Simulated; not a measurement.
# TlTe2: which structure is lowest, part 3 of 3

2 trial structures of TlTe2 are relaxed, then compared.

DFT PBE, scalar-relativistic, plane waves, PAW.

## (8) Variant: mp_grid.grid [15, 15, 15], lower_state_search light, eigensolver.kind davidson

Contents of input.yaml:

```yaml
crystal:
  lattice:
    - [5.2113337542, 0.0, 0.0]
    - [-2.6056668771, 4.5131474187, 0.0]
    - [0.0, 0.0, 4.4850637056]
  atoms:
    - { symbol: Tl, position: [0.0, 0.0, 0.0] }
    - { symbol: Te, position: [0.3333333333, 0.6666666667, 0.4331486898] }
    - { symbol: Te, position: [0.6666666667, 0.3333333333, 0.5668513102] }
basis:
  ecutwfc: 420
kpoints:
  mp_grid: { grid: [15, 15, 15] }
hamiltonian:
  xc: pbe
scf:
  occupations: { method: gaussian, width: 0.1 }
  lower_state_search: light
  eigensolver: { kind: davidson }
output:
  forces: true
  eigenvalues: true
  stress: true
```

Launch:

```console
> dft run input.yaml --threads 1 --pin off --max-ram 2560MiB --backend cpu --events-out ev --progress --plain --runs-dir out
```

Log (excerpt; [...] marks lines left out):

```text
Warning: RAYON_NUM_THREADS=1 ignored (pool sized by the plan → 1); use --threads N
[...]
Pseudopotentials: kind: paw
Pseudopotential: Tl, paw, valence charge 13, recommended cutoff 420 eV (normal), Tl.paw
Pseudopotential: Te, paw, valence charge 16, recommended cutoff 420 eV (normal), Te.paw
Functional definition: PBE
[...]
Crystal: 3 atoms, lattice volume = 105.487 Å³
[...]
Fermi energy:    8.104239 eV
[...]
--- Forces (eV/Å), atoms counted from 1 ---
  atom   1  Tl     0.00000000     0.00000000     0.00000000
  atom   2  Te     0.00000000     0.00000000     0.00671455
  atom   3  Te     0.00000000    -0.00000000    -0.00671455
[...]
--- Stress (GPa, compression-positive) ---
        0.005802       0.000000      -0.000000
        0.000000       0.005802      -0.000000
       -0.000000       0.000000       0.042953
  P = ⅓ Tr σ = 0.0182 GPa (0.182 kbar)
--- Band table (eV; the first three rows and the last of 349) ---
[... band rows left out ...]
[...]
```

Wall time 50 s (1 thread of Intel Xeon at 2.60GHz (Ice Lake), shared host); peak memory 0.81 GiB.

| run | ending | energy change | pressure (GPa) | gap (eV) | force (eV/Å) | cycles | time |
| --- | --- | --- | --- | --- | --- | --- | --- |
| step 7 | converged | 0 | 0.0 | 0.00 | 0.00 | - | 5 min |
| variant | converged | +0.4 meV/atom | 0.0 | 0.00 | 0.01 | 7 | 50 s |


## (9) Relaxation repeated (candidate B)

Contents of input.yaml:

```yaml
crystal:
  lattice:
    - [5.2113337542, 0.0, 0.0]
    - [-2.6056668771, 4.5131474187, 0.0]
    - [0.0, 0.0, 4.4850637056]
  atoms:
    - { symbol: Tl, position: [0.0, 0.0, 0.0] }
    - { symbol: Te, position: [0.3333333333, 0.6666666667, 0.4331486898] }
    - { symbol: Te, position: [0.6666666667, 0.3333333333, 0.5668513102] }
basis:
  ecutwfc: 420
kpoints:
  mp_grid: { grid: [12, 12, 10] }
hamiltonian:
  xc: pbe
scf:
  occupations: { method: gaussian, width: 0.1 }
output:
  forces: true
  stress: true
  eigenvalues: true
relax:
  adjacent_minimum: "off"
  f_tol: 0.01
  max_steps: 80
  cell: { stress_tol: 0.05 }
```

Launch:

```console
> dft run input.yaml --threads 1 --pin off --max-ram 2560MiB --backend cpu --events-out ev --progress --plain --runs-dir out
```

Log (excerpt; [...] marks lines left out):

```text
Warning: RAYON_NUM_THREADS=1 ignored (pool sized by the plan → 1); use --threads N
[...]
[... 4 set-up lines as earlier in the session ...]
[...]
Crystal: 3 atoms, lattice volume = 105.487 Å³
[...]
  F+E_penalty+E_count = -25404.05307744 eV   max|allowed force component| = 3.279e-3 eV/Å   (the final SCF, on the basis selected at the relaxed cell)
  cell:  # Å, volume = 105.4865 Å³
    - [5.211333754178909, 0.0, 0.0]
    - [-2.6056668770894547, 4.5131474187182645, 0.0]
    - [0.0, 0.0, 4.4850637056]
  atoms:
    - { symbol: Tl, position: [0.0, 0.0, 0.0] }
    - { symbol: Te, position: [0.3333333333333333, 0.6666666666666666, 0.4331486898] }
    - { symbol: Te, position: [0.6666666666666666, 0.3333333333333333, 0.5668513102] }
```

It took 38 s on 1 thread of Intel Xeon at 2.60GHz (Ice Lake), shared host; peak memory 0.69 GiB.

Step by step:

| step | E - E(step 1) (eV/cell) | largest force component (eV/Å) | pressure (GPa) | volume (Å³) |
| --- | --- | --- | --- | --- |
| 1 | 0.0000 | 0.0033 | 0.01 | 105.49 |
| 2 | 0.0000 | 0.0033 | 0.01 | 105.49 |

Step 1 is the start. Step 2 repeats the geometry before it on a plane-wave basis chosen anew for that cell, so its energy need not be comparable with the rows above.

|  | before | after | change |
| --- | --- | --- | --- |
| a (Å) | 5.211 | 5.211 | 0.0 % |
| b (Å) | 5.211 | 5.211 | 0.0 % |
| c (Å) | 4.485 | 4.485 | 0.0 % |
| volume (Å³/atom) | 35.16 | 35.16 | 0.0 % |
| shortest distance (Å) | 3.068 | 3.068 | 0.0 % |
| space group (0.01 Å) | P-3m1 | P-3m1 | same |

Forces and stress were held to the start's 12 operations: a distortion of lower symmetry was not tested.

## (10) Results

This closing draws on all 3 parts.

Formation energies count from the elements, computed with the same settings in runs not shown here.

```
candidate                                start  space group at the end  atoms  volume (Å³/atom)  energy above the lowest (meV/atom)  gap on the mesh (eV)  formation energy (eV/atom)
        A  MoSi2 (C11b) type (I4/mmm, No. 139)                  I4/mmm      3             37.03                                 0.0                  0.00                      -0.013
        B           YCd2 type (P-3m1, No. 164)                   P-3m1      3             35.16                                19.4                  0.00                      +0.006
```

What this shows: A (I4/mmm) is lowest, 19 meV/atom under B. Other structures, not tried here, may lie lower. With -0.01 eV/atom the lowest lies under the elements, which doesn't yet make it stable against other compounds of them. Spin-orbit coupling is left out for Te, Tl.
